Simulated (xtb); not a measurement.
**C3H6AuN (Au(NCMe)Me): GFN2-xTB**

What is the electronic atomisation energy of C3H6AuN (Au(NCMe)Me) at GFN2-xTB? 

The calculation is run with xtb 6.7.1.

7 further runs of the same task are left out: 7 set aside as unsound or not needed.

**1. The system as given**

The species is C3H6AuN (11 atoms), meant as a singlet with charge 0. SMILES: `CC#[N]->[Au][CH3]`. Geometry: a GFN2-xTB relaxation, a rough one for these elements and not checked as a minimum.

Bond lengths: Au1–N2 1.936 Å, N2–C3 1.148 Å, C3–C4 1.429 Å, Au1–C8 2.017 Å, C4–H5 1.090 Å, C4–H6 1.090 Å, C4–H7 1.090 Å, C8–H9 1.089 Å, C8–H10 1.089 Å, C8–H11 1.089 Å. Some angles: Au1–N2–C3 178.7°, N2–Au1–C8 179.9°, N2–C3–C4 179.9°, C3–C4–H5 109.6°, C3–C4–H6 109.6°, C3–C4–H7 109.6°, Au1–C8–H9 113.2°, Au1–C8–H10 113.2°, Au1–C8–H11 113.2°, H5–C4–H6 109.3°.

**2. Energy and gradient at GFN2-xTB**

File coord:

```
$coord angs
     0.0125600     0.0117300    -1.3467800  Au
     0.0201100     0.0203400     0.5894200  N
     0.0067000     0.0078600     1.7376800  C
    -0.0085000    -0.0058400     3.1663300  C
    -0.5485200     0.8663800     3.5348700  H
     1.0141300     0.0171700     3.5430400  H
    -0.5025000    -0.9115400     3.5182200  H
     0.0031000     0.0002800    -3.3638700  C
    -0.9997400    -0.0154000    -3.7882100  H
     0.5123600    -0.8624200    -3.7910200  H
     0.4903000     0.8714400    -3.7996900  H
$end
```

Run with:

```sh
$ xtb coord --json --grad > run.log
```

The program printed (excerpt; [...] marks lines left out):

```text
* xtb version 6.7.1
[...]
          :  # basis functions                  32          :
[...]
          :  # electrons                        34          :
[...]
          :  Hamiltonian                  GFN2-xTB          :
[...]
          :  net charge                          0          :
          :  unpaired electrons                  0          :
[...]
   *** convergence criteria satisfied after 12 iterations ***
[...]
         ::                     SUMMARY                     ::
         :::::::::::::::::::::::::::::::::::::::::::::::::::::
         :: total energy             -16.209689001174 Eh    ::
         :: gradient norm              0.000718167765 Eh/a0 ::
         :: HOMO-LUMO gap              2.311854483251 eV    ::
         ::.................................................::
         :: SCC energy               -16.446392276652 Eh    ::
         :: -> isotropic ES            0.025224904084 Eh    ::
         :: -> anisotropic ES          0.002624026690 Eh    ::
         :: -> anisotropic XC          0.019645088455 Eh    ::
         :: -> dispersion             -0.005431269565 Eh    ::
         :: repulsion energy           0.236703275479 Eh    ::
         :: add. restraining           0.000000000000 Eh    ::
         :: total charge               0.000000000000 e     ::
         :::::::::::::::::::::::::::::::::::::::::::::::::::::
[...]
        17        2.0000           -0.3336918              -9.0802 (HOMO)
        18                         -0.2487327              -6.7684 (LUMO)
[...]
     #   Z          covCN         q      C6AA      α(0)
     1  79          1.865     0.124   284.653    32.320
     2   7          1.808    -0.146    24.932     7.397
     3   6          1.897     0.123    28.085     8.559
     4   6          3.753    -0.107    22.603     6.779
     5   1          0.925     0.096     1.818     2.109
     6   1          0.925     0.096     1.818     2.109
     7   1          0.925     0.096     1.818     2.108
     8   6          3.735    -0.210    24.750     7.100
     9   1          0.925    -0.025     3.526     2.936
    10   1          0.925    -0.025     3.525     2.936
    11   1          0.925    -0.025     3.524     2.936
[...]
     #   Z sym  total        # sym  WBO       # sym  WBO       # sym  WBO
 ---------------------------------------------------------------------------
     1  79      1.586 --     8      0.857     2      0.544     3      0.156
     2   7      3.413 --     3      2.661     1      0.544
     3   6      3.947 --     2      2.661     4      1.092     1      0.156
     4   6      3.986 --     3      1.092     7      0.944     5      0.944
                             6      0.944
     5   1      0.991 --     4      0.944
     6   1      0.991 --     4      0.944
     7   1      0.991 --     4      0.944
     8   6      3.920 --     9      0.997    10      0.997    11      0.997
                             1      0.857
     9   1      0.998 --     8      0.997
    10   1      0.998 --     8      0.997
    11   1      0.998 --     8      0.997
[...]
molecular dipole:
                 x           y           z       tot (Debye)
 q only:       -0.007      -0.005       3.082
   full:       -0.011      -0.008       3.477       8.838
molecular quadrupole (traceless):
[...]
          | TOTAL ENERGY              -16.209689001174 Eh   |
          | GRADIENT NORM               0.000718167765 Eh/α |
          | HOMO-LUMO GAP               2.311854483251 eV   |
           -------------------------------------------------
[...]
```

Standard error:

```text
normal termination of xtb
```

It took 0.026 s on 1 thread of Arm Neoverse V1, shared host.

**3. The Au atom: a single-point energy at GFN2-xTB**

File coord:

```
$coord angs
     0.0000000     0.0000000     0.0000000  Au
$end
```

Run the same way, it converges to -3.80262 Eh (log not shown).

**4. The C atom: a single-point energy at GFN2-xTB**

File mol.xyz:

```xyz
1

C      0.00000     0.00000     0.00000
```

Run the same way, it converges to -1.79330 Eh (log not shown).

**5. The H atom: a single-point energy at GFN2-xTB**

File mol.xyz:

```xyz
1

H      0.00000     0.00000     0.00000
```

Run with:

```sh
$ xtb mol.xyz --uhf 1 --sp > out.txt
```

The program printed (excerpt; [...] marks lines left out):

```text
* xtb version 6.7.1
[...]
          :  # basis functions                   1          :
[...]
          :  # electrons                         1          :
[...]
          :  Hamiltonian                  GFN2-xTB          :
[...]
          :  net charge                          0          :
          :  unpaired electrons                  1          :
[...]
   *** convergence criteria satisfied after 3 iterations ***
[...]
         ::                     SUMMARY                     ::
         :::::::::::::::::::::::::::::::::::::::::::::::::::::
         :: total energy              -0.393482763936 Eh    ::
         :: gradient norm              0.000000000000 Eh/a0 ::
         :: HOMO-LUMO gap              0.000000000000 eV    ::
         ::.................................................::
         :: SCC energy                -0.393482763936 Eh    ::
         :: -> isotropic ES            0.000000000000 Eh    ::
         :: -> anisotropic ES          0.000000000000 Eh    ::
         :: -> anisotropic XC          0.000000000000 Eh    ::
         :: -> dispersion              0.000000000000 Eh    ::
         :: repulsion energy           0.000000000000 Eh    ::
         :: add. restraining           0.000000000000 Eh    ::
         :: total charge              -0.000000000000 e     ::
         :::::::::::::::::::::::::::::::::::::::::::::::::::::
[...]
         1        1.0000           -0.3934828             -10.7072 (HOMO)
      -------------------------------------------------------------
[...]
     #   Z          covCN         q      C6AA      α(0)
     1   1          0.000    -0.000     7.620     5.048
 Mol. C6AA /au·bohr⁶  :          7.620475
 Mol. C8AA /au·bohr⁸  :         92.118965
 Mol. α(0) /au        :          5.047619
[...]
molecular dipole:
                 x           y           z       tot (Debye)
 q only:        0.000       0.000       0.000
   full:        0.000       0.000       0.000       0.000
molecular quadrupole (traceless):
[...]
          | TOTAL ENERGY               -0.393482763936 Eh   |
          | GRADIENT NORM               0.000000000000 Eh/α |
          | HOMO-LUMO GAP              10.707211000000 eV   |
           -------------------------------------------------
[...]
```

Standard error:

```text
normal termination of xtb
```

It took 0.017 s on 1 thread of Arm Neoverse V1, shared host.

**6. The N atom: the energy at GFN2-xTB**

File coord:

```
$coord angs
     0.0000000     0.0000000     0.0000000  N
$end
```

Run the same way, it converges to -2.60582 Eh (log not shown).

**7. Results**

Level: GFN2-xTB.

| quantity | value |
| --- | --- |
| molecule: total energy | -16.20969 Eh |
| molecule: dipole moment | 8.84 D |
| molecule: HOMO energy | -9.08 eV |
| molecule: LUMO energy | -6.77 eV |
| molecule: HOMO–LUMO gap | 2.31 eV |
| molecule: dispersion energy | -14.26 kJ/mol |
| molecule: largest force on an atom | 0.030 eV/Å |
| molecule: mean polarisability (D4 model) | 77.3 bohr³ |
| Au atom: total energy | -3.80262 Eh |
| Au atom: dipole moment | 0.00 D |
| Au atom: HOMO energy (partly filled) | -7.69 eV |
| Au atom: LUMO energy | 0.88 eV |
| Au atom: mean polarisability (D4 model) | 37.7 bohr³ |
| C atom: total energy | -1.79330 Eh |
| C atom: dipole moment | 0.00 D |
| C atom: HOMO energy (partly filled) | -12.88 eV |
| C atom: LUMO energy | -12.88 eV |
| C atom: mean polarisability (D4 model) | 12.3 bohr³ |
| H atom: total energy | -0.39348 Eh |
| H atom: dipole moment | 0.00 D |
| H atom: HOMO energy (partly filled) | -10.71 eV |
| H atom: mean polarisability (D4 model) | 5.0 bohr³ |
| N atom: total energy | -2.60582 Eh |
| N atom: dipole moment | 0.00 D |
| N atom: HOMO energy (partly filled) | -12.67 eV |
| N atom: mean polarisability (D4 model) | 7.5 bohr³ |
| electronic atomisation energy | 56.068 eV |

The method runs without spin polarisation, so open shells lack the exchange term that lowers high spin: such energies come out too high. Taking the molecule apart into free atoms costs 56.07 eV (5410 kJ/mol), before zero-point energy and without spin-orbit coupling. Tight-binding and semi-empirical models aren't fitted to free atoms, so this value can be far from the true one. Mulliken charges (molecule) run from -0.21 on C8 to +0.12 on Au1.
